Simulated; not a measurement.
**Tl3O: which structure is lowest**

Aim: relax 2 candidate structures of Tl3O by the same steps and rank them by energy.

Program: an electronic-structure code. Level of theory: DFT PBE, scalar-relativistic, plane waves, PAW. These are calculated values, not measurements.

**1. The starting structure**

The structure is cubic, space group Pm-3n (No. 223). Conventional cell: a = 5.814 Å, b = 5.814 Å, c = 5.814 Å, α = 90.00°, β = 90.00°, γ = 90.00°. Around Tl (site symmetry -4m2) lie 2 Tl at 2.91 Å and 4 O at 3.25 Å. O (site symmetry m-3) is surrounded by 12 Tl at 3.25 Å.

Coordinates:

```cif
data_structure
_symmetry_space_group_name_H-M 'P 1'
_symmetry_Int_Tables_number 1
_cell_length_a 5.8140
_cell_length_b 5.8140
_cell_length_c 5.8140
_cell_angle_alpha 90.000
_cell_angle_beta 90.000
_cell_angle_gamma 90.000
_cell_volume 196.53
loop_
_atom_site_label
_atom_site_type_symbol
_atom_site_fract_x
_atom_site_fract_y
_atom_site_fract_z
_atom_site_occupancy
Tl1 Tl 0.00000 0.50000 0.25000 1
Tl2 Tl 0.00000 0.50000 0.75000 1
Tl3 Tl 0.25000 0.00000 0.50000 1
Tl4 Tl 0.75000 0.00000 0.50000 1
Tl5 Tl 0.50000 0.75000 0.00000 1
Tl6 Tl 0.50000 0.25000 0.00000 1
O1 O 0.00000 0.00000 0.00000 1
O2 O 0.50000 0.50000 0.50000 1
```

This is candidate A: A15 type (Pm-3n, No. 223).

**2. Quick check of gap, pressure and forces (candidate A)**

The input, input.yaml:

```yaml
crystal:
  lattice:
    - [5.8139879661, 0.0, 0.0]
    - [0.0, 5.8139879661, 0.0]
    - [0.0, 0.0, 5.8139879661]
  atoms:
    - { symbol: Tl, position: [0.0, 0.5, 0.25] }
    - { symbol: Tl, position: [0.0, 0.5, 0.75] }
    - { symbol: Tl, position: [0.25, 0.0, 0.5] }
    - { symbol: Tl, position: [0.75, 0.0, 0.5] }
    - { symbol: Tl, position: [0.5, 0.75, 0.0] }
    - { symbol: Tl, position: [0.5, 0.25, 0.0] }
    - { symbol: O, position: [0.0, 0.0, 0.0] }
    - { symbol: O, position: [0.5, 0.5, 0.5] }
basis:
  ecutwfc: 420
kpoints:
  mp_grid: { grid: [4, 4, 4] }
hamiltonian:
  xc: pbe
scf:
  occupations: { method: gaussian, width: 0.1 }
  lower_state_search: "off"
output:
  forces: true
  stress: true
  eigenvalues: true
```

On the command line:

```sh
> dft run input.yaml --threads 1 --pin off --max-ram 2560MiB --backend cpu --events-out ev --progress --plain --runs-dir out
```

The log of the run, cut to the lines that bear on the results:

```text
Warning: RAYON_NUM_THREADS=1 ignored (pool sized by the plan → 1); use --threads N
[...]
Pseudopotentials: kind: paw
Pseudopotential: Tl, paw, valence charge 13, recommended cutoff 420 eV (normal), Tl.paw
Pseudopotential: O, paw, valence charge 6, recommended cutoff 420 eV (normal), O.paw
Functional definition: PBE
[...]
Crystal: 8 atoms, lattice volume = 196.527 Å³
Basis set: ecut = 420 eV, 3887 PW (Γ), exchange–correlation on 80×80×80 points (8 copies of the dense FFT grid, shifted against one another)
Bands: 54, of which v1, the nominal top of the filled ones, is band 45 counted from 1 (44 counted from 0)
Symmetry: 48 space group operations
Space group: Pm-3n (ITA 223), of the structure as read, at distance tolerance 5.8e-5 Å
[...]
Entropy (-TS):   -0.007512 eV (-0.939 meV/atom)
Fermi energy:    9.276971 eV
[...]
--- Forces (eV/Å), atoms counted from 1 ---
  atom   1  Tl     0.00000000     0.00000000    -0.00000000
  atom   2  Tl     0.00000000     0.00000000     0.00000000
  atom   3  Tl    -0.00000000    -0.00000000     0.00000000
  atom   4  Tl     0.00000000     0.00000000     0.00000000
  atom   5  Tl     0.00000000     0.00000000     0.00000000
  atom   6  Tl    -0.00000000    -0.00000000     0.00000000
  atom   7  O      0.00000000     0.00000000     0.00000000
  atom   8  O      0.00000000    -0.00000000     0.00000000
[...]
--- Stress (GPa, compression-positive) ---
        0.501828       0.000000       0.000000
        0.000000       0.501828       0.000000
        0.000000       0.000000       0.501828
  P = ⅓ Tr σ = 0.5018 GPa (5.018 kbar)
--- Band table (eV; the first three rows and the last of 10) ---
[...]
```

Run time: 6.3 s. Hardware: 1 thread of Arm Neoverse V1, shared host; peak memory 0.41 GiB.

The probe gives pressure 0.5 GPa, largest force 0.00 eV/Å, gap on this mesh none (metal). The gap decides the next run's mesh: 8×8×8 points.

**3. The relaxation (candidate A)**

input.yaml: that of step 2 with these lines changed.

```diff
@@ -17,3 +17,3 @@
 kpoints:
-  mp_grid: { grid: [4, 4, 4] }
+  mp_grid: { grid: [8, 8, 8] }
 hamiltonian:
@@ -22,3 +22,2 @@
   occupations: { method: gaussian, width: 0.1 }
-  lower_state_search: "off"
 output:
@@ -27 +26,6 @@
   eigenvalues: true
+relax:
+  adjacent_minimum: "off"
+  f_tol: 0.01
+  max_steps: 80
+  cell: { stress_tol: 0.05 }
```

On the command line:

```sh
> dft run input.yaml --threads 1 --pin off --max-ram 2560MiB --backend cpu --events-out ev --progress --plain --runs-dir out
```

The log of the run:

```text
Warning: RAYON_NUM_THREADS=1 ignored (pool sized by the plan → 1); use --threads N
Engine: dft, aarch64-unknown-linux-gnu
Pseudopotentials: kind: paw
Pseudopotential: Tl, paw, valence charge 13, recommended cutoff 420 eV (normal), Tl.paw
Pseudopotential: O, paw, valence charge 6, recommended cutoff 420 eV (normal), O.paw
Functional definition: PBE
  parameter kappa = 0.804
  parameter beta = 0.06672455060314922
  exchange = pbe_x(kappa = kappa, mu = beta*pi^2/3)
  correlation = pbe_c(beta = beta)
Crystal: 8 atoms, lattice volume = 196.527 Å³
Basis set: ecut = 420 eV, 3887 PW (Γ), exchange–correlation on 80×80×80 points (8 copies of the dense FFT grid, shifted against one another)
Bands: 54, of which v1, the nominal top of the filled ones, is band 45 counted from 1 (44 counted from 0)
Symmetry: 48 space group operations
Space group: Pm-3n (ITA 223), of the structure as read, at distance tolerance 5.8e-5 Å
k-points: 35 of 512
Non-local potential: Tl, projectors of the file, l = 0: 2, l = 1: 2, l = 2: 2, l = 3: 1
Non-local potential: O, projectors of the file, l = 0: 2, l = 1: 2, l = 2: 1
PAW form: soft (Blöchl's): semilocal exchange-correlation on the pseudo side does not see the compensation charge
PAW one-centre angular grid: Tl, 590 points (default); XC on 64 Gauss nodes
PAW one-centre angular grid: O, 110 points (default); XC on 64 Gauss nodes
Initial density: superposition of atomic densities (neutral atoms: chi_scale 0, normalization atom), corrected by the library's trained network
Initial wavefunctions: pseudopotential atomic-orbital guess
Functional: x = pbe(κ = 0.804, μ = 0.2195149727645171), c = pbe(β = 0.06672455060314922)
SCF iter   1: F=—  HF=-69793.786616 eV  |F-HF|=—  |Δ(HF+E_count)|=         —  Δρ=1.12e-2  dr2=4.30e-1  ethr=1.77e-3  ⟨swp⟩=5.9  Hψ=6935  notcnv=0
preconditioner: auto → Kerker (q_TF=auto, 2.395 Å⁻¹)  [metal: Δε(μ)=0.045 eV  Ē_g=11.908 eV  σ=0.100 eV  W_gap=0.25  n_scr=32 (ndim 8)  ℏωp=25.1 eV  f_vac=0.000  D(μ)=4.01/eV (n_scr^D=26)]
SCF iter   2: F=—  HF=-69793.754798 eV  |F-HF|=—  |Δ(HF+E_count)|=   3.18e-2  Δρ=5.16e-3  dr2=1.12e-1  ethr=4.77e-4  ⟨swp⟩=1.0  Hψ=2205  notcnv=0
SCF iter   3: F=—  HF=-69793.739774 eV  |F-HF|=—  |Δ(HF+E_count)|=   1.50e-2  Δρ=8.08e-4  dr2=3.02e-3  ethr=1.24e-4  ⟨swp⟩=1.8  Hψ=1867  notcnv=0
SCF iter   4: F=—  HF=-69793.738988 eV  |F-HF|=—  |Δ(HF+E_count)|=   7.87e-4  Δρ=2.67e-4  dr2=1.57e-4  ethr=3.36e-6  ⟨swp⟩=2.0  Hψ=3395  notcnv=0
SCF iter   5: F=—  HF=-69793.739010 eV  |F-HF|=—  |Δ(HF+E_count)|=   2.29e-5  Δρ=5.12e-5  dr2=6.71e-6  ethr=1.74e-7  ⟨swp⟩=2.2  Hψ=2272  notcnv=0
SCF iter   6: F=—  HF=-69793.738901 eV  |F-HF|=—  |Δ(HF+E_count)|=   1.09e-4  Δρ=1.25e-5  dr2=2.62e-7  ethr=7.46e-9  ⟨swp⟩=2.0  Hψ=3286  notcnv=0
SCF iter   7: F=-69793.738901 eV  HF=-69793.738901 eV  |F-HF|=1.09e-8  |Δ(HF+E_count)|=   2.09e-7  Δρ=3.20e-6  dr2=1.83e-8  ethr=1.11e-10  ⟨swp⟩=8.4  Hψ=7314  notcnv=0
SCF 1 converged in 7 iterations: F = -69793.738901 eV  dr2 = 1.83e-8
relax step   1: F+E_penalty+E_count = -69793.73890121 eV  Δ(F+E_penalty+E_count) = +0.000e0 eV  max|allowed force component| = 3.146e-17 eV/Å  Δτ_max = 0.0000 Å  P = +1.166 GPa  Ω = 196.527 Å³  (7 SCF iters, dr2 threshold 1.00e-7 eV, accepted)
Crystal: 8 atoms, lattice volume = 204.981 Å³
Basis set: ecut = 420 eV, 3959 PW (Γ), exchange–correlation on 80×80×80 points (8 copies of the dense FFT grid, shifted against one another)
Initial density: handed on by an earlier stage of this run
Initial wavefunctions: those handed on with the density
iter 1 solved again at ethr=9.31e-5 eV; its pass at ethr=3.10e-3 eV (dr2=8.38e-2 eV) is discarded
SCF iter   1: F=—  HF=-69793.757633 eV  |F-HF|=—  |Δ(HF+E_count)|=         —  Δρ=5.05e-3  dr2=8.53e-2  ethr=9.31e-5  ⟨swp⟩=1.1  Hψ=8585  notcnv=0
preconditioner: auto → Kerker (q_TF=auto, 2.379 Å⁻¹)  [metal: Δε(μ)=0.007 eV  Ē_g=11.764 eV  σ=0.100 eV  W_gap=0.04  n_scr=32 (ndim 8)  ℏωp=24.6 eV  f_vac=0.000  D(μ)=4.07/eV (n_scr^D=26)]
SCF iter   2: F=—  HF=-69793.750924 eV  |F-HF|=—  |Δ(HF+E_count)|=   6.71e-3  Δρ=2.30e-3  dr2=2.07e-2  ethr=9.31e-5  ⟨swp⟩=1.0  Hψ=1890  notcnv=0
SCF iter   3: F=—  HF=-69793.748702 eV  |F-HF|=—  |Δ(HF+E_count)|=   2.22e-3  Δρ=2.87e-4  dr2=2.45e-4  ethr=2.30e-5  ⟨swp⟩=1.4  Hψ=1926  notcnv=0
SCF iter   4: F=—  HF=-69793.748601 eV  |F-HF|=—  |Δ(HF+E_count)|=   1.00e-4  Δρ=7.45e-5  dr2=2.04e-5  ethr=2.72e-7  ⟨swp⟩=2.0  Hψ=3474  notcnv=0
SCF iter   5: F=—  HF=-69793.748602 eV  |F-HF|=—  |Δ(HF+E_count)|=   2.43e-7  Δρ=2.84e-5  dr2=2.13e-6  ethr=2.26e-8  ⟨swp⟩=2.3  Hψ=2771  notcnv=0
SCF iter   6: F=-69793.748602 eV  HF=-69793.748602 eV  |F-HF|=2.04e-9  |Δ(HF+E_count)|=   1.05e-7  Δρ=4.11e-6  dr2=4.11e-8  ethr=8.89e-10  ⟨swp⟩=5.0  Hψ=6534  notcnv=0
SCF 2 converged in 6 iterations: F = -69793.748602 eV  dr2 = 4.11e-8
relax step   2: F+E_penalty+E_count = -69793.74860176 eV  Δ(F+E_penalty+E_count) = -9.701e-3 eV  max|allowed force component| = 4.207e-17 eV/Å  Δτ_max = 0.0000 Å  P = -0.401 GPa  Ω = 204.981 Å³  energy of the carried Pulay correction = -8.756e-3 eV  (6 SCF iters, dr2 threshold 8.00e-7 eV, accepted)
Crystal: 8 atoms, lattice volume = 202.747 Å³
Basis set: ecut = 420 eV, 3911 PW (Γ), exchange–correlation on 80×80×80 points (8 copies of the dense FFT grid, shifted against one another)
iter 1 solved again at ethr=6.22e-6 eV; its pass at ethr=3.10e-3 eV (dr2=5.60e-3 eV) is discarded
SCF iter   1: F=—  HF=-69793.754566 eV  |F-HF|=—  |Δ(HF+E_count)|=         —  Δρ=1.34e-3  dr2=5.89e-3  ethr=6.22e-6  ⟨swp⟩=2.1  Hψ=8003  notcnv=0
preconditioner: auto → Kerker (q_TF=auto, 2.383 Å⁻¹)  [metal: Δε(μ)=0.041 eV  Ē_g=11.787 eV  σ=0.100 eV  W_gap=0.22  n_scr=32 (ndim 8)  ℏωp=24.7 eV  f_vac=0.000  D(μ)=4.02/eV (n_scr^D=26)]
SCF iter   2: F=—  HF=-69793.754118 eV  |F-HF|=—  |Δ(HF+E_count)|=   4.48e-4  Δρ=6.08e-4  dr2=1.42e-3  ethr=6.22e-6  ⟨swp⟩=1.0  Hψ=1890  notcnv=0
SCF iter   3: F=—  HF=-69793.753962 eV  |F-HF|=—  |Δ(HF+E_count)|=   1.56e-4  Δρ=6.49e-5  dr2=1.71e-5  ethr=1.58e-6  ⟨swp⟩=1.4  Hψ=1913  notcnv=0
SCF iter   4: F=—  HF=-69793.753877 eV  |F-HF|=—  |Δ(HF+E_count)|=   8.60e-5  Δρ=1.89e-5  dr2=1.11e-6  ethr=1.90e-8  ⟨swp⟩=2.0  Hψ=3473  notcnv=0
iter 5 did not close the SCF: its close was put off for the readings that it lacked (scf_convergence_deferred on its scf_iter line)
SCF iter   5: F=-69793.753877 eV  HF=-69793.753877 eV  |F-HF|=1.69e-9  |Δ(HF+E_count)|=   6.43e-9  Δρ=4.48e-6  dr2=4.54e-8  ethr=1.24e-9  ⟨swp⟩=2.0  Hψ=3469  notcnv=0
SCF iter   6: F=-69793.753877 eV  HF=-69793.753877 eV  |F-HF|=8.73e-11  |Δ(HF+E_count)|=   1.47e-8  Δρ=9.42e-7  dr2=2.05e-9  ethr=5.05e-11  ⟨swp⟩=1.1  Hψ=5507  notcnv=0
SCF 3 converged in 6 iterations: F = -69793.753877 eV  dr2 = 2.05e-9
relax step   3: F+E_penalty+E_count = -69793.75387654 eV  Δ(F+E_penalty+E_count) = -5.275e-3 eV  max|allowed force component| = 2.976e-17 eV/Å  Δτ_max = 0.0000 Å  P = -0.024 GPa  Ω = 202.747 Å³  energy of the carried Pulay correction = -6.478e-3 eV  (6 SCF iters, dr2 threshold 4.03e-7 eV, accepted)
Initial wavefunctions: pseudopotential atomic-orbital guess (no wavefunctions were taken with the density)
iter 1 solved again at ethr=1.27e-8 eV; its pass at ethr=3.10e-3 eV (dr2=1.14e-5 eV) is discarded
SCF iter   1: F=—  HF=-69793.761252 eV  |F-HF|=—  |Δ(HF+E_count)|=         —  Δρ=1.55e-4  dr2=1.05e-5  ethr=1.27e-8  ⟨swp⟩=3.5  Hψ=12746  notcnv=0
preconditioner: auto → Kerker (q_TF=auto, 2.383 Å⁻¹)  [metal: Δε(μ)=0.036 eV  Ē_g=11.788 eV  σ=0.100 eV  W_gap=0.20  n_scr=32 (ndim 8)  ℏωp=24.7 eV  f_vac=0.000  D(μ)=4.03/eV (n_scr^D=26)]
SCF iter   2: F=—  HF=-69793.761235 eV  |F-HF|=—  |Δ(HF+E_count)|=   1.71e-5  Δρ=7.40e-5  dr2=1.45e-6  ethr=1.17e-8  ⟨swp⟩=2.0  Hψ=3453  notcnv=0
SCF iter   3: F=—  HF=-69793.761259 eV  |F-HF|=—  |Δ(HF+E_count)|=   2.39e-5  Δρ=1.10e-5  dr2=9.60e-8  ethr=1.61e-9  ⟨swp⟩=2.0  Hψ=3473  notcnv=0
SCF iter   4: F=—  HF=-69793.761259 eV  |F-HF|=—  |Δ(HF+E_count)|=   2.93e-7  Δρ=8.17e-7  dr2=6.02e-10  ethr=1.07e-10  ⟨swp⟩=2.0  Hψ=3469  notcnv=0
iter 5 did not close the SCF: its close was put off for the readings that it lacked (scf_convergence_deferred on its scf_iter line)
SCF iter   5: F=-69793.761259 eV  HF=-69793.761259 eV  |F-HF|=1.46e-11  |Δ(HF+E_count)|=  3.93e-10  Δρ=1.16e-7  dr2=3.17e-11  ethr=1.00e-12  ⟨swp⟩=3.0  Hψ=3577  notcnv=0
SCF iter   6: F=-69793.761259 eV  HF=-69793.761259 eV  |F-HF|=5.82e-11  |Δ(HF+E_count)|=  5.82e-11  Δρ=3.19e-8  dr2=3.94e-12  ethr=1.00e-12  ⟨swp⟩=2.0  Hψ=5430  notcnv=0
SCF 4 converged in 6 iterations: F = -69793.761259 eV  dr2 = 3.94e-12
relax step   4: F+E_penalty+E_count = -69793.76125948 eV  Δ(F+E_penalty+E_count) = -7.383e-3 eV  max|allowed force component| = 2.790e-17 eV/Å  Δτ_max = 0.0000 Å  P = +0.021 GPa  Ω = 202.747 Å³  stress off target by 2.12e-2 GPa  SCF on the basis re-selected at this cell (its energy is not comparable with the rows above)  (6 SCF iters)
basis re-selected at this cell: Δ(F+E_penalty+E_count) = -7.383e-3 eV, ΔP = +0.045 GPa vs the last step (what re-selecting the basis moved, of the pressure what is left beyond the Pulay correction that the steps carried, after the strain that the cell walked since its last selection, with what the two solves' SCF thresholds leave and, on support functions, any second-order correction that the steps lacked; it is no measure of the basis error at this ecutwfc). This SCF's stress stands 2.12e-2 GPa from its target on what of the cell is left free (relax.cell.stress_tol is 5.00e-2 GPa) and its largest allowed force component is 2.79e-17 eV/Å (relax.f_tol is 1.00e-2 eV/Å): within both
SCF converged after 6 iterations
Free energy (F): -69793.761259 eV
Harris-Foulkes:  -69793.761259 eV  (|F-HF|=5.82e-11)
Internal energy: -69793.741091 eV  (E = F + TS)
E sigma→0 (E₀):  -69793.751175 eV
Entropy (-TS):   -0.020169 eV (-2.521 meV/atom)
Fermi energy:    8.715579 eV
--- Per-component energies (eV) ---
  E_band       = -63.229024
  E_kinetic    = 2335.815172
  E_local      = -6116.057891  (includes V_loc(G=0)·N_el)
  E_nonlocal   = 2000.879256
  E_hartree    = 2225.708693
  E_xc         = -1529.517506
  E_vxc        = -1036.925342  (∫ρ·V_xc dr)
  E_paw        = -61294.382330  (= ΣΔE_a)
  E_vpaw       = -1698.362344  (= ΣTr[D̂ρ^β])
  E_aug_tail   = 0.004747  (compensation charges beyond the density's cutoff)
  E_ewald      = -7416.191231
  E_smearing   = -0.020169  (= −TS)
  E_closure    = 0.000000  (closes the sum)
  Σ components = -69793.761259   (vs F -69793.761259, Δ=0.00e0)
--- Forces (eV/Å), atoms counted from 1 ---
  atom   1  Tl     0.00000000     0.00000000     0.00000000
  atom   2  Tl    -0.00000000    -0.00000000    -0.00000000
  atom   3  Tl     0.00000000     0.00000000    -0.00000000
  atom   4  Tl    -0.00000000    -0.00000000    -0.00000000
  atom   5  Tl     0.00000000    -0.00000000     0.00000000
  atom   6  Tl    -0.00000000     0.00000000    -0.00000000
  atom   7  O      0.00000000     0.00000000     0.00000000
  atom   8  O     -0.00000000    -0.00000000     0.00000000
  max |Σ_I F_I| component: 1.97e-17 eV/Å
--- Stress (GPa, compression-positive) ---
        0.021168       0.000000      -0.000000
        0.000000       0.021168      -0.000000
       -0.000000      -0.000000       0.021168
  P = ⅓ Tr σ = 0.0212 GPa (0.212 kbar)
--- Band table (eV; the first three rows and the last of 35) ---
  k-point 0: bands = ["-7.0423", "-7.0064", "-3.7824", "-3.7690", "-3.7690", "-3.3462", "-3.3462", "-3.3462", "-3.0762", "-3.0762", "-3.0762", "-3.0538", "-2.8984", "-2.8984", "-2.8984", "-2.8644", "-2.8644", "-2.7536", "-2.6897", "-2.6897", "-2.6897", "-2.6204", "-2.6204", "-2.4972", "-2.4972", "-2.4972", "-2.4903", "-2.4903", "-2.4903", "-2.2500", "-2.2500", "-2.2500", "-0.3284", "2.5910", "2.5910", "4.5462", "4.5462", "4.5462", "7.2642", "7.2642", "7.2642", "7.5177", "7.5177", "7.5177", "8.0010", "8.0010", "9.2308", "9.5387", "9.5387", "9.5387", "11.1838", "11.1838", "11.1838", "14.0860"]
  k-point 1: bands = ["-7.0397", "-7.0067", "-3.7783", "-3.7692", "-3.7137", "-3.3373", "-3.3332", "-3.3332", "-3.0975", "-3.0666", "-3.0666", "-3.0451", "-2.9024", "-2.9024", "-2.8991", "-2.8618", "-2.8536", "-2.7536", "-2.6926", "-2.6889", "-2.6889", "-2.6312", "-2.6275", "-2.5234", "-2.5234", "-2.4956", "-2.4956", "-2.4930", "-2.4855", "-2.3034", "-2.2421", "-2.2421", "-0.2744", "2.2852", "2.6506", "4.6076", "4.6076", "4.6867", "6.9778", "7.1415", "7.1971", "7.1971", "7.4569", "7.4569", "8.1788", "8.2176", "9.4077", "9.4077", "9.5144", "10.0501", "11.2616", "11.4221", "11.4221", "13.7733"]
  k-point 2: bands = ["-7.0330", "-7.0082", "-3.7769", "-3.7700", "-3.5456", "-3.3130", "-3.3013", "-3.3013", "-3.1438", "-3.0372", "-3.0372", "-3.0208", "-2.9090", "-2.9090", "-2.9038", "-2.8548", "-2.8362", "-2.7527", "-2.7010", "-2.6888", "-2.6888", "-2.6542", "-2.6446", "-2.6004", "-2.6004", "-2.4994", "-2.4994", "-2.4838", "-2.4766", "-2.4571", "-2.2260", "-2.2260", "-0.1114", "1.6820", "2.8303", "4.5644", "4.7810", "4.7810", "6.8876", "6.8876", "6.9816", "6.9933", "7.4439", "7.4439", "7.7835", "8.4606", "9.1968", "9.1968", "10.5533", "11.0281", "11.4913", "11.8852", "11.8852", "13.0495"]
  k-point 34: bands = ["-7.0050", "-7.0050", "-3.0496", "-3.0496", "-3.0496", "-3.0496", "-3.0496", "-3.0496", "-2.9804", "-2.9804", "-2.9804", "-2.9804", "-2.9804", "-2.9804", "-2.8832", "-2.8832", "-2.8832", "-2.8832", "-2.8024", "-2.8024", "-2.8024", "-2.8024", "-2.8024", "-2.8024", "-2.7386", "-2.7386", "-2.6622", "-2.6622", "-2.6622", "-2.6622", "-2.6622", "-2.6622", "2.1728", "2.1728", "2.1728", "2.1728", "2.1728", "2.1728", "7.7924", "7.7924", "7.7924", "7.7924", "7.7924", "7.7924", "8.1185", "8.1185", "12.2485", "12.2485", "12.2485", "12.2485", "12.2485", "12.2485", "13.8681", "13.8681"]
--- Relaxed structure (3 steps of the walk, 3 accepted, 1 SCFs on fresh bases) ---
  F+E_penalty+E_count = -69793.76125948 eV   max|allowed force component| = 2.790e-17 eV/Å   (the final SCF, on the basis selected at the relaxed cell)
  cell:  # Å, volume = 202.7468 Å³
    - [5.874686486237177, -5.216060266048763e-34, -5.135813185032629e-34]
    - [-2.6481536735324484e-34, 5.874686486237177, 1.4444474582904269e-34]
    - [-5.135813185032629e-34, 1.4444474582904269e-34, 5.874686486237177]
  atoms:
    - { symbol: Tl, position: [-2.9632062030578897e-34, 0.5, 0.25] }
    - { symbol: Tl, position: [-1.6381742589830954e-34, 0.5, 0.75] }
    - { symbol: Tl, position: [0.25, -3.528242611501243e-35, 0.5] }
    - { symbol: Tl, position: [0.75, -4.6324358982302394e-35, 0.5] }
    - { symbol: Tl, position: [0.5, 0.75, -1.846073151250039e-35] }
    - { symbol: Tl, position: [0.5, 0.25, 2.639712076086504e-35] }
    - { symbol: O, position: [-6.167954687587748e-35, -2.424049324772247e-35, 1.552771809462647e-36] }
    - { symbol: O, position: [0.5, 0.5, 0.5] }
```

Run time: 1.7 min. Hardware: 1 thread of Arm Neoverse V1, shared host; peak memory 0.57 GiB.

Relaxation path:

```
step  energy from step 1 (eV/cell)  largest force component (eV/Å)  pressure (GPa)  volume (Å³)
   1                        0.0000                          0.0000            1.17       196.53
   2                       -0.0097                          0.0000           -0.40       204.98
   3                       -0.0150                          0.0000           -0.02       202.75
   4                       -0.0224                          0.0000            0.02       202.75
```

Step 1 is the start. Step 4 repeats the geometry before it on a plane-wave basis chosen anew for that cell, so its energy need not be comparable with the rows above.

|  | before | after | change |
| --- | --- | --- | --- |
| a (Å) | 5.814 | 5.875 | +1.0 % |
| b (Å) | 5.814 | 5.875 | +1.0 % |
| c (Å) | 5.814 | 5.875 | +1.0 % |
| volume (Å³/atom) | 24.57 | 25.34 | +3.2 % |
| shortest distance (Å) | 2.907 | 2.937 | +1.0 % |
| space group (0.01 Å) | Pm-3n | Pm-3n | same |

The run keeps the 48 symmetry operations of the start, so it could not have lowered the symmetry.

**4. Stability test: the unmoved cell on a coarse mesh (candidate A)**

The input, input.yaml:

```yaml
crystal:
  lattice:
    - [5.8746864862, 0.0, 0.0]
    - [0.0, 5.8746864862, 0.0]
    - [0.0, 0.0, 5.8746864862]
  atoms:
    - { symbol: Tl, position: [1.0, 0.5, 0.25] }
    - { symbol: Tl, position: [1.0, 0.5, 0.75] }
    - { symbol: Tl, position: [0.25, 0.0, 0.5] }
    - { symbol: Tl, position: [0.75, 1.0, 0.5] }
    - { symbol: Tl, position: [0.5, 0.75, 1.0] }
    - { symbol: Tl, position: [0.5, 0.25, 0.0] }
    - { symbol: O, position: [1.0, 1.0, 0.0] }
    - { symbol: O, position: [0.5, 0.5, 0.5] }
basis:
  ecutwfc: 420
kpoints:
  mp_grid: { grid: [4, 4, 4] }
hamiltonian:
  xc: pbe
scf:
  occupations: { method: gaussian, width: 0.1 }
output:
  forces: true
  stress: true
  eigenvalues: true
```

On the command line:

```sh
> dft run input.yaml --threads 1 --pin off --max-ram 2560MiB --backend cpu --events-out ev --progress --plain --runs-dir out
```

The log of the run, cut to the lines that bear on the results:

```text
[...]
SCF converged after 6 iterations
Free energy (F): -69793.909381 eV
[...]
E sigma→0 (E₀):  -69793.905223 eV
Entropy (-TS):   -0.008316 eV (-1.039 meV/atom)
Fermi energy:    8.884346 eV
[...]
--- Forces (eV/Å), atoms counted from 1 ---
  atom   1  Tl     0.00000000     0.00000000     0.00000000
  atom   2  Tl     0.00000000     0.00000000    -0.00000000
  atom   3  Tl    -0.00000000    -0.00000000     0.00000000
[...]
  atom   5  Tl     0.00000000    -0.00000000     0.00000000
  atom   6  Tl    -0.00000000     0.00000000     0.00000000
  atom   7  O      0.00000000    -0.00000000     0.00000000
  atom   8  O      0.00000000     0.00000000    -0.00000000
[...]
--- Stress (GPa, compression-positive) ---
       -0.632977       0.000000       0.000000
        0.000000      -0.632977       0.000000
        0.000000       0.000000      -0.632977
  P = ⅓ Tr σ = -0.6330 GPa (-6.330 kbar)
--- Band table (eV; the first three rows and the last of 10) ---
[...]
```

Run time: 6.5 s. Hardware: 1 thread of Arm Neoverse V1, shared host; peak memory 0.42 GiB.

(Part 1 of 3 ends here.)
